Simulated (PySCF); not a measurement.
# 3-bromopyridine: a tour of settings, part 2 of 2

PySCF 2.14.0. Atoms count from 0.

## Step 6: Spin-spin couplings: CAM-B3LYP/Sadlej pVTZ

What the job is given:

```
{"job": {"kind": "j", "xc": "CAM-B3LYP", "basis": "Sadlej pVTZ"}, "charge": 0, "multiplicity": 1}
Br     2.968708     0.873205    -0.088138
C      1.172387     0.250244    -0.037633
C      0.121342     1.152768     0.003121
C     -1.167656     0.646474     0.039312
C     -1.336173    -0.730734     0.034338
N     -0.326197    -1.582588    -0.005001
C      0.903707    -1.112074    -0.040419
H      0.307741     2.216105     0.006717
H     -2.017833     1.309700     0.070957
H     -2.320482    -1.177403     0.062979
H      1.699880    -1.843028    -0.072198
```

Level: CAM-B3LYP/Sadlej pVTZ indirect spin-spin coupling, non-relativistic, gas phase.

What it wrote:

```text
coarse grid: 48240 points
cycle   1  E = -2821.7917564802  dE = -2.286e+00  |g| = 8.694e-01  |ddm| = 1.145e+04
cycle   2  E = -2821.7885837042  dE =  3.173e-03  |g| = 7.087e-01  |ddm| = 8.029e+00
cycle   3  E = -2821.8330664267  dE = -4.448e-02  |g| = 1.743e-01  |ddm| = 8.292e+00
cycle   4  E = -2821.8395595715  dE = -6.493e-03  |g| = 5.605e-02  |ddm| = 3.635e+00
cycle   5  E = -2821.8401448940  dE = -5.853e-04  |g| = 8.389e-03  |ddm| = 9.502e-01
cycle   6  E = -2821.8401603511  dE = -1.546e-05  |g| = 3.155e-03  |ddm| = 1.237e-01
cycle   7  E = -2821.8401632961  dE = -2.945e-06  |g| = 9.278e-04  |ddm| = 4.821e-02
final grid: 101600 points
cycle   8  E = -2821.8401612962  dE = -7.742e-08  |g| = 9.881e-04  |ddm| = 5.713e-02
cycle   9  E = -2821.8401612090  dE =  8.724e-08  |g| = 1.193e-03  |ddm| = 2.119e-02
cycle  10  E = -2821.8401614876  dE = -2.786e-07  |g| = 1.014e-04  |ddm| = 1.114e-02
cycle  11  E = -2821.8401614900  dE = -2.359e-09  |g| = 2.943e-05  |ddm| = 1.022e-03
cycle  12  E = -2821.8401614904  dE = -4.311e-10  |g| = 1.409e-05  |ddm| = 5.099e-04
converged SCF energy = -2821.8401614904

Indirect spin-spin couplings (Hz)
  i      j    bonds     total        FC       PSO       DSO        SD
  1 C    2 C    1     63.946    70.628    -7.048     0.366         -
  1 C    3 C    2     -2.347    -2.490     0.087     0.055         -
  1 C    4 C    3     15.414    14.609     0.752     0.053         -
  1 C    5 N    2      4.668     4.052    -0.131    -0.011     0.758
  1 C    6 C    1     62.339    68.907    -6.955     0.387         -
  1 C    7 H    2     -3.471    -2.294    -1.209     0.031         -
  1 C    8 H    3      8.132     8.335     0.145    -0.347         -
  1 C    9 H    4     -2.091    -2.018     0.262    -0.336         -
  1 C   10 H    2      3.919     4.954    -1.064     0.029         -
  2 C    3 C    1     55.296    62.178    -7.143     0.261         -
  2 C    4 C    2     -2.115    -2.264     0.136     0.012         -
  2 C    5 N    3     -3.754    -2.203    -0.239     0.003    -1.314
  2 C    6 C    2      0.709     0.571     0.106     0.031         -
  2 C    7 H    1    154.573   154.022    -0.574     1.124         -
  2 C    8 H    2      1.415     2.774    -1.092    -0.268         -
  2 C    9 H    3      6.373     6.629     0.216    -0.471         -
  2 C   10 H    3      4.427     4.642     0.232    -0.447         -
  3 C    4 C    1     56.504    63.330    -7.084     0.259         -
  3 C    5 N    2      3.133     2.714    -0.213     0.014     0.617
  3 C    6 C    3     10.645    10.140     0.491     0.013         -
  3 C    7 H    2      0.540     1.838    -1.038    -0.261         -
  3 C    8 H    1    152.466   151.832    -0.310     0.944         -
  3 C    9 H    2      9.157    10.322    -0.840    -0.326         -
  3 C   10 H    4     -1.889    -1.769     0.314    -0.434         -
  4 C    5 N    1     -1.121    -5.835     5.599    -0.097    -0.788
  4 C    6 C    2     -5.368    -5.179    -0.158    -0.030         -
  4 C    7 H    3      6.355     6.596     0.205    -0.446         -
  4 C    8 H    2      3.079     4.435    -1.071    -0.285         -
  4 C    9 H    1    167.110   166.640    -0.549     1.019         -
  4 C   10 H    3     10.413    10.823     0.161    -0.570         -
  5 N    6 C    1     -0.499    -5.157     5.550    -0.106    -0.785
  5 N    7 H    4      0.203     0.156    -0.142     0.179     0.009
  5 N    8 H    3     -1.115    -1.289    -0.066     0.216     0.024
  5 N    9 H    2    -10.470   -11.647     1.119     0.112    -0.054
  5 N   10 H    2    -10.357   -11.486     1.104     0.090    -0.065
  6 C    7 H    3      4.324     4.533     0.217    -0.426         -
  6 C    8 H    4     -1.316    -1.186     0.293    -0.423         -
  6 C    9 H    3     10.906    11.305     0.178    -0.577         -
  6 C   10 H    1    174.119   173.592    -0.705     1.232         -
  7 H    8 H    3      6.172     6.345     0.064    -0.237         -
  7 H    9 H    4      0.189     0.752     1.215    -1.778         -
  7 H   10 H    4      1.023     1.633     1.353    -1.963         -
  8 H    9 H    3      3.407     3.574     0.288    -0.456         -
  8 H   10 H    5      0.231     0.830     1.263    -1.862         -
  9 H   10 H    4     -1.638    -1.014     1.292    -1.916         -
```

Run time: 76 s. Hardware: 1 thread of Arm Neoverse V1, shared host; peak memory 1.1 GiB.

This basis has no tight s functions, so the Fermi-contact terms are rough.

In short: J(C6,H10) 174.1 Hz, J(C4,H9) 167.1 Hz, J(C2,H7) 154.6 Hz.

## Step 7: Side by side: NMR shifts

Shifts (ppm) of some atoms, chosen among heavy atoms and hydrogens apart, with basis size and wall time:

```
             run     C6     C4     C2     C3    H7    H8     N5  functions  time
   PBE0/pcSseg-1  157.5  153.7  145.4  129.7  8.02  7.37  365.9        163  19 s
PBE0/Sadlej pVTZ  161.5  157.5  142.0  126.7  8.58  7.94  340.5        244  38 s
```

## Step 8: Side by side: spin-spin couplings

Couplings (Hz), with basis size and wall time:

| run | C6–H10 | C4–H9 | C2–H7 | C3–H8 | C1–C2 | C1–C6 | C2–C3 | functions | time |
| --- | --- | --- | --- | --- | --- | --- | --- | --- | --- |
| BP86/pcSseg-1 | 177.0 | 168.5 | 156.0 | 152.3 | 79.0 | 72.1 | 71.8 | 163 | 26 s |
| CAM-B3LYP/Sadlej pVTZ | 174.1 | 167.1 | 154.6 | 152.5 | 63.9 | 62.3 | 55.3 | 244 | 76 s |

## Step 9: What came out

This closing draws on all 2 parts.

| quantity | value |
| --- | --- |
| 13C shifts against TMS (PBE0/pcSseg-1) | 157.5, 153.7, 145.4, 143.1, 129.7 ppm |
| 1H shifts against TMS (PBE0/pcSseg-1) | 8.98, 8.82, 8.02, 7.37 ppm |
| 79Br shifts against HBr (PBE0/pcSseg-1) | 572 ppm |
| 15N shifts against NH3 (PBE0/pcSseg-1) | 365.9 ppm |
| lowest singlet (PBE0/def2-SVPD) | 4.82 eV (257 nm), f = 0.004 |
| brightest single state of those computed | state 5, 5.84 eV, f = 0.138 |
| lowest triplet | 4.10 eV |
| largest coupling of the table (BP86/pcSseg-1) | 1J(C,H) C6–H10, 177.0 Hz |
| range of the shift of N5 | 340.5 to 365.9 ppm |
| range of J(C6,H10), mean over like pairs | 174.1 to 177.0 Hz |

**Reading.** Single values in the summary come from the first sound run of each kind (PBE0/pcSseg-1; PBE0/def2-SVPD; BP86/pcSseg-1), which need not be the best level. C1 stands next to heavy halogen, whose spin-orbit shielding this run leaves out, so the computed shift lies too far downfield, most of all for carbon beside Br or I. At PBE0/pcSseg-1: The largest span, 1301 ppm, is at Br0, where the paramagnetic term is -1071 ppm. NICS(1)zz of -27 ppm above the planar ring from C1 marks a diatropic (aromatic) ring current. The lowest singlet, at 4.82 eV, is HOMO−1→LUMO 0.98 and is weak; of the 6 states computed, the strongest absorption comes from state 5 at 5.84 eV. The lowest triplet lies 0.72 eV below the lowest singlet (triplets in Tamm-Dancoff, singlets in full TDDFT). In the run at BP86/pcSseg-1, the largest coupling of the table is C6–H10, 177.0 Hz, of which the Fermi-contact term gives 175.9 Hz. Among the atoms with a shift in every run: Across the 2 runs the shift of N5 moves most, between 340.5 (PBE0/Sadlej pVTZ) and 365.9 ppm (PBE0/pcSseg-1). The coupling C6–H10, as a mean over pairs of its kind, runs from 174.1 Hz (CAM-B3LYP/Sadlej pVTZ) to 177.0 Hz (BP86/pcSseg-1). Spin-orbit coupling is left out, which matters for shieldings and couplings at and beside the heavy atoms. Couplings from bases without tight functions are rough.
